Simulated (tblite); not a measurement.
# C6H13BClP: the cost of one run

Computed with tblite 0.8.0 and PySCF 2.14.0, with density-fitted response routines of our own, on a single molecule in the gas phase. Atoms count from 0, in the outputs and in this text.

## (1) The molecule as given

22 atoms, charge 0, multiplicity 1; geometry from: force field or distance geometry start.

Bonds of the start (Å): C0–C1 1.20, C1–C2 1.48, C2–Cl3 1.80, C2–C4 1.52, C4–C5 1.51, C2–B6 1.58, B6–C7 1.60, B6–P8 1.89, C0–H9 1.06, C4–H10 1.08, C4–H11 1.13, C5–H12 1.10, C5–H13 1.12, C5–H14 1.11, B6–H15 1.21, C7–H16 1.10, C7–H17 1.11, C7–H18 1.11, P8–H19 1.41, P8–H20 1.41, P8–H21 1.42.

## (2) Geometry optimisation with GFN2-xTB

The job: settings as JSON, then the geometry in Å.

```
{"job": {"kind": "relax", "xc": "GFN2-xTB", "basis": "xTB"}, "charge": 0, "multiplicity": 1}
C      0.672200     2.557200     0.437300
C      0.532700     1.407100     0.130800
C      0.383900    -0.027000    -0.206100
Cl     0.832900    -0.212300    -1.935100
C      1.373500    -0.879100     0.578200
C      2.745700    -0.388600     0.178600
B     -1.112300    -0.465200     0.072900
C     -1.651700    -1.310600    -1.168500
P     -2.246100     1.001100     0.440200
H      0.757800     3.580000     0.703200
H      1.201400    -0.848500     1.639900
H      1.265300    -1.912800     0.143600
H      3.403400    -1.216800    -0.133900
H      3.200100     0.099800     1.074100
H      2.709100     0.366200    -0.632400
H     -1.106600    -1.240900     1.000900
H     -1.068400    -1.127700    -2.078900
H     -2.729900    -1.058900    -1.298100
H     -1.606800    -2.387200    -0.919400
H     -3.568800     0.521900     0.427400
H     -1.945500     1.571100     1.698500
H     -2.052100     1.990600    -0.554600
```

Command:

```console
$ OMP_NUM_THREADS=1 python probes_run.py task.json out
```

One launch serves the whole session: the jobs run in the order shown.

Q: Estimate the wall time and peak memory of this first job on 1 thread of Intel Xeon at 2.50GHz, shared host.

About 7.6 s, with a peak of 0.18 GiB.
